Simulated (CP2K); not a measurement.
# UBLYP-D3(BJ)/DZVP-MOLOPT-SR-GTH (core potential) run of CH4ClGe (SMILES [CH3][GeH][Cl])

What is the energy change on altering one bond length of CH4ClGe at UBLYP-D3(BJ)/DZVP-MOLOPT-SR-GTH (core potential)? 

Program for the calculation: CP2K 2026.2.

### Step 1. The molecule

CH4ClGe: 7 atoms, total charge 0, spin state doublet. As SMILES, `[CH3][GeH][Cl]`. The shape is that of a PBE0-D4/def2-TZVP optimisation.

Bond lengths: C1–Ge2 1.957 Å, Ge2–Cl3 2.169 Å, C1–H4 1.092 Å, C1–H5 1.089 Å, C1–H6 1.091 Å, Ge2–H7 1.553 Å. Angles: C1–Ge2–Cl3 107.0°, C1–Ge2–H7 112.6°, Cl3–Ge2–H7 105.6°, Ge2–C1–H4 108.6°, Ge2–C1–H5 110.0°, Ge2–C1–H6 109.8°, H4–C1–H5 109.4°, H4–C1–H6 109.5°, H5–C1–H6 109.6°.

### Step 2. The energy at UBLYP-D3(BJ)/DZVP-MOLOPT-SR-GTH (core potential)

molecule.inp reads:

```
&GLOBAL
    PROJECT molecule
    RUN_TYPE ENERGY
    PRINT_LEVEL MEDIUM
&END GLOBAL
&FORCE_EVAL
    METHOD Quickstep
    &DFT
        BASIS_SET_FILE_NAME BASIS_MOLOPT
        POTENTIAL_FILE_NAME GTH_POTENTIALS
        MULTIPLICITY 2
        UNRESTRICTED_KOHN_SHAM T
        &QS
            METHOD GPW
            EPS_DEFAULT 1.0E-10
        &END QS
        &MGRID
            CUTOFF 400
            REL_CUTOFF 50
            NGRIDS 4
        &END MGRID
        &POISSON
            PERIODIC NONE
            POISSON_SOLVER MULTIPOLE
        &END POISSON
        &SCF
            SCF_GUESS ATOMIC
            EPS_SCF 1.0E-06
            MAX_SCF 40
            &OT
                MINIMIZER DIIS
                PRECONDITIONER FULL_ALL
            &END OT
            &OUTER_SCF
                EPS_SCF 1.0E-06
                MAX_SCF 6
            &END OUTER_SCF
        &END SCF
        &XC
            &XC_FUNCTIONAL BLYP
            &END XC_FUNCTIONAL
            &VDW_POTENTIAL
                POTENTIAL_TYPE PAIR_POTENTIAL
                &PAIR_POTENTIAL
                    TYPE DFTD3(BJ)
                    PARAMETER_FILE_NAME dftd3.dat
                    REFERENCE_FUNCTIONAL BLYP
                    R_CUTOFF 15
                &END PAIR_POTENTIAL
            &END VDW_POTENTIAL
        &END XC
        &PRINT
            &MOMENTS
                PERIODIC F
                REFERENCE COM
                MAX_MOMENT 1
            &END MOMENTS
            &MO_CUBES
                NLUMO 3
                NHOMO -1
                WRITE_CUBE F
            &END MO_CUBES
            &HIRSHFELD OFF
            &END HIRSHFELD
        &END PRINT
    &END DFT
    &SUBSYS
        &CELL
            ABC 10.7 9.7 10.2
            PERIODIC NONE
        &END CELL
        &COORD
            UNIT bohr
            C     -1.3853582     0.8284559    -0.4949193
            Ge     1.3330128    -1.6733525    -0.3460089
            Cl     1.9218515    -2.5732401     3.6084320
            H     -0.8190073     2.4840450     0.5996101
            H     -3.1108671     0.0404401     0.3038680
            H     -1.7194618     1.3783662    -2.4532425
            H      3.8954814    -0.6132161    -1.3041000
        &END COORD
        &TOPOLOGY
            &CENTER_COORDINATES
            &END CENTER_COORDINATES
        &END TOPOLOGY
        &KIND C
            BASIS_SET DZVP-MOLOPT-SR-GTH-q4
            POTENTIAL GTH-BLYP-q4
        &END KIND
        &KIND Ge
            BASIS_SET DZVP-MOLOPT-SR-GTH-q4
            POTENTIAL GTH-BLYP-q4
        &END KIND
        &KIND Cl
            BASIS_SET DZVP-MOLOPT-SR-GTH-q7
            POTENTIAL GTH-BLYP-q7
        &END KIND
        &KIND H
            BASIS_SET DZVP-MOLOPT-SR-GTH-q1
            POTENTIAL GTH-BLYP-q1
        &END KIND
    &END SUBSYS
&END FORCE_EVAL
```

Started as:

```
$ OMP_NUM_THREADS=1 cp2k.psmp molecule.inp > molecule.out
```

Standard output:

```text
CP2K| version string:                                       CP2K version 2026.2
[...]
 GLOBAL| Method name                                                        CP2K
[...]
 GLOBAL| Run type                                                         ENERGY
[...]
 DFT| Spin unrestricted (spin-polarized) Kohn-Sham calculation               UKS
 DFT| Multiplicity                                                             2
[...]
 DFT| Charge                                                                   0
[...]
 FUNCTIONAL| BECKE88:
 FUNCTIONAL| LYP:
[...]
 QS| Method:                                                                 GPW
[...]
 QS| Density cutoff [a.u.]:                                                200.0
[...]
 QS| Relative density cutoff [a.u.]:                                        25.0
[...]
                             - Atoms:                                          7
[...]
                             - Spherical basis functions:                     59
[...]
 Number of electrons:                                                         10
[...]
     1 OT DIIS     0.15E+00    1.5     0.09192949       -25.5944053565 -2.56E+01
[...]
    20 OT DIIS     0.15E+00    1.7     0.00000096       -26.8620975793 -7.85E-10
  *** SCF run converged in    20 steps ***
[...]
  Overlap energy of the core charge distribution:               0.00000141227898
  Self energy of the core charge distribution:                -61.06501689128835
  Core Hamiltonian energy:                                     15.99360783349860
  Hartree energy:                                              25.37954838894755
  Exchange-correlation energy:                                 -7.15891539391086
  Dispersion energy:                                           -0.01132292878458
  Total energy:                                               -26.86209757925866
[...]
                     Mulliken Population Analysis
 #  Atom  Element  Kind  Atomic population (alpha,beta) Net charge  Spin moment
       1     C        1         2.222665     2.132949    -0.355615     0.089716
       2     Ge       2         2.145349     1.421474     0.433177     0.723875
       3     Cl       3         3.710900     3.618814    -0.329714     0.092086
       4     H        4         0.473933     0.455526     0.070541     0.018408
       5     H        4         0.463851     0.466754     0.069395    -0.002904
       6     H        4         0.466135     0.468996     0.064869    -0.002861
       7     H        4         0.517167     0.435487     0.047347     0.081680
 # Total charge and spin       10.000000     9.000000     0.000000     1.000000
[...]
  Dipole moment [Debye]
    X= -0.7329521E+00 Y=  0.1000539E+01 Z= -0.2116657E+01  Total=      2.4532698
[...]
 HOMO - LUMO gap [eV] :    3.332516
 ENERGY| Total FORCE_EVAL ( QS ) energy [hartree]            -26.862097579258656
[...]
```

It took 36 s on 1 thread of Arm Neoverse V2, shared host; peak memory 1.1 GiB.

### Step 3. The distorted shape

molecule.xyz reads:

```xyz
7

C     -0.596100     0.500966    -0.325321
Ge     0.842400    -0.822934    -0.246521
Cl     1.154000    -1.299134     1.846079
H     -0.296400     1.377066     0.253879
H     -1.646200     0.021400     0.160800
H     -0.772900     0.791966    -1.361621
H      2.198400    -0.261934    -0.753521
```

mol.inp reads:

```
&GLOBAL
   PROJECT mol
   RUN_TYPE ENERGY
   PRINT_LEVEL MEDIUM
&END GLOBAL

&FORCE_EVAL
   METHOD QUICKSTEP
   &DFT
      BASIS_SET_FILE_NAME BASIS_MOLOPT
      POTENTIAL_FILE_NAME GTH_POTENTIALS
      CHARGE 0
      MULTIPLICITY 2
      SPIN_POLARIZED T
      &QS
         METHOD GPW
         EPS_DEFAULT 1.0E-10
      &END QS
      # plane-wave cutoff in Ry
      &MGRID
         CUTOFF 400
         REL_CUTOFF 50
         NGRIDS 4
      &END MGRID
      &POISSON
         PERIODIC NONE
         POISSON_SOLVER MULTIPOLE
      &END POISSON
      # self-consistent field
      &SCF
         SCF_GUESS ATOMIC
         EPS_SCF 1.0E-06
         MAX_SCF 30
         &OT ON
            MINIMIZER DIIS
            PRECONDITIONER FULL_ALL
         &END OT
         &OUTER_SCF
            EPS_SCF 1.0E-06
            MAX_SCF 10
         &END OUTER_SCF
      &END SCF
      # functional
      &XC
         &XC_FUNCTIONAL BLYP
         &END XC_FUNCTIONAL
         &VDW_POTENTIAL
            POTENTIAL_TYPE PAIR_POTENTIAL
            &PAIR_POTENTIAL
               TYPE DFTD3(BJ)
               PARAMETER_FILE_NAME dftd3.dat
               REFERENCE_FUNCTIONAL BLYP
               R_CUTOFF 15
            &END PAIR_POTENTIAL
         &END VDW_POTENTIAL
      &END XC
      &PRINT
         &MOMENTS
            PERIODIC F
            REFERENCE COM
            MAX_MOMENT 1
         &END MOMENTS
         &MO_CUBES
            NLUMO 3
            NHOMO -1
            WRITE_CUBE F
         &END MO_CUBES
         &HIRSHFELD OFF
         &END HIRSHFELD
      &END PRINT
   &END DFT
   &SUBSYS
      &CELL
         ABC [angstrom] 10.8 9.7 10.2
         PERIODIC NONE
      &END CELL
      &TOPOLOGY
         COORD_FILE_NAME molecule.xyz
         COORD_FILE_FORMAT XYZ
         &CENTER_COORDINATES
         &END CENTER_COORDINATES
      &END TOPOLOGY
      &KIND C
         BASIS_SET DZVP-MOLOPT-SR-GTH-q4
         POTENTIAL GTH-BLYP-q4
      &END KIND
      &KIND Ge
         BASIS_SET DZVP-MOLOPT-SR-GTH-q4
         POTENTIAL GTH-BLYP-q4
      &END KIND
      &KIND Cl
         BASIS_SET DZVP-MOLOPT-SR-GTH-q7
         POTENTIAL GTH-BLYP-q7
      &END KIND
      &KIND H
         BASIS_SET DZVP-MOLOPT-SR-GTH-q1
         POTENTIAL GTH-BLYP-q1
      &END KIND
   &END SUBSYS
&END FORCE_EVAL
```

Started as:

```
$ OMP_NUM_THREADS=1 cp2k.psmp mol.inp > mol.out
```

Standard output, shortened:

```text
CP2K| version string:                                       CP2K version 2026.2
[...]
 GLOBAL| Method name                                                        CP2K
[...]
 GLOBAL| Run type                                                         ENERGY
[...]
 DFT| Spin unrestricted (spin-polarized) Kohn-Sham calculation               UKS
 DFT| Multiplicity                                                             2
[...]
 DFT| Charge                                                                   0
[...]
 FUNCTIONAL| BECKE88:
 FUNCTIONAL| LYP:
[...]
 QS| Method:                                                                 GPW
[...]
 QS| Density cutoff [a.u.]:                                                200.0
[...]
 QS| Relative density cutoff [a.u.]:                                        25.0
[...]
                             - Atoms:                                          7
[...]
                             - Spherical basis functions:                     59
[...]
 Number of electrons:                                                         10
[...]
     1 OT DIIS     0.15E+00    1.5     0.08893364       -25.5603926166 -2.56E+01
[...]
    21 OT DIIS     0.15E+00    1.7     0.00000072       -26.8502591858 -3.14E-10
  *** SCF run converged in    21 steps ***
[...]
  Overlap energy of the core charge distribution:               0.00000110306650
  Self energy of the core charge distribution:                -61.06501689128835
  Core Hamiltonian energy:                                     15.86542926601293
  Hartree energy:                                              25.47500457203309
  Exchange-correlation energy:                                 -7.11437023632274
  Dispersion energy:                                           -0.01130699931501
  Total energy:                                               -26.85025918581359
[...]
                     Mulliken Population Analysis
 #  Atom  Element  Kind  Atomic population (alpha,beta) Net charge  Spin moment
       1     C        1         2.239971     2.150495    -0.390466     0.089476
       2     Ge       2         2.149356     1.425802     0.424842     0.723554
       3     Cl       3         3.710872     3.619037    -0.329909     0.091834
[...]
  Dipole moment [Debye]
    X= -0.7472943E+00 Y=  0.9893087E+00 Z= -0.2108143E+01  Total=      2.4456996
[...]
 HOMO - LUMO gap [eV] :    3.335862
 ENERGY| Total FORCE_EVAL ( QS ) energy [hartree]            -26.850259185813588
[...]
```

It took 38 s on 1 thread of Arm Neoverse V2, shared host; peak memory 1.1 GiB.

### Step 4. Outcome

Level: UBLYP-D3(BJ)/DZVP-MOLOPT-SR-GTH (core potential).

| quantity | value |
| --- | --- |
| first shape: total energy | -26.86210 Eh |
| first shape: dipole moment | 2.45 D |
| first shape: HOMO energy (highest over α and β) | -4.80 eV |
| first shape: LUMO energy (lowest over α and β) | -3.38 eV |
| first shape: dispersion energy | -29.73 kJ/mol |
| first shape: ⟨S²⟩ | 0.752 |
| distorted shape: total energy | -26.85026 Eh |
| distorted shape: dipole moment | 2.45 D |
| distorted shape: HOMO energy (highest over α and β) | -4.79 eV |
| distorted shape: LUMO energy (lowest over α and β) | -3.37 eV |
| distorted shape: dispersion energy | -29.69 kJ/mol |
| distorted shape: ⟨S²⟩ | 0.752 |
| energy change with the C1–H5 bond stretched from 1.089 to 1.253 Å | 0.322 eV |

With the C1–H5 bond stretched from 1.089 to 1.253 Å the energy rises by 0.32 eV (7.4 kcal/mol). The first shape isn't relaxed at this level, so the change isn't measured from a minimum.
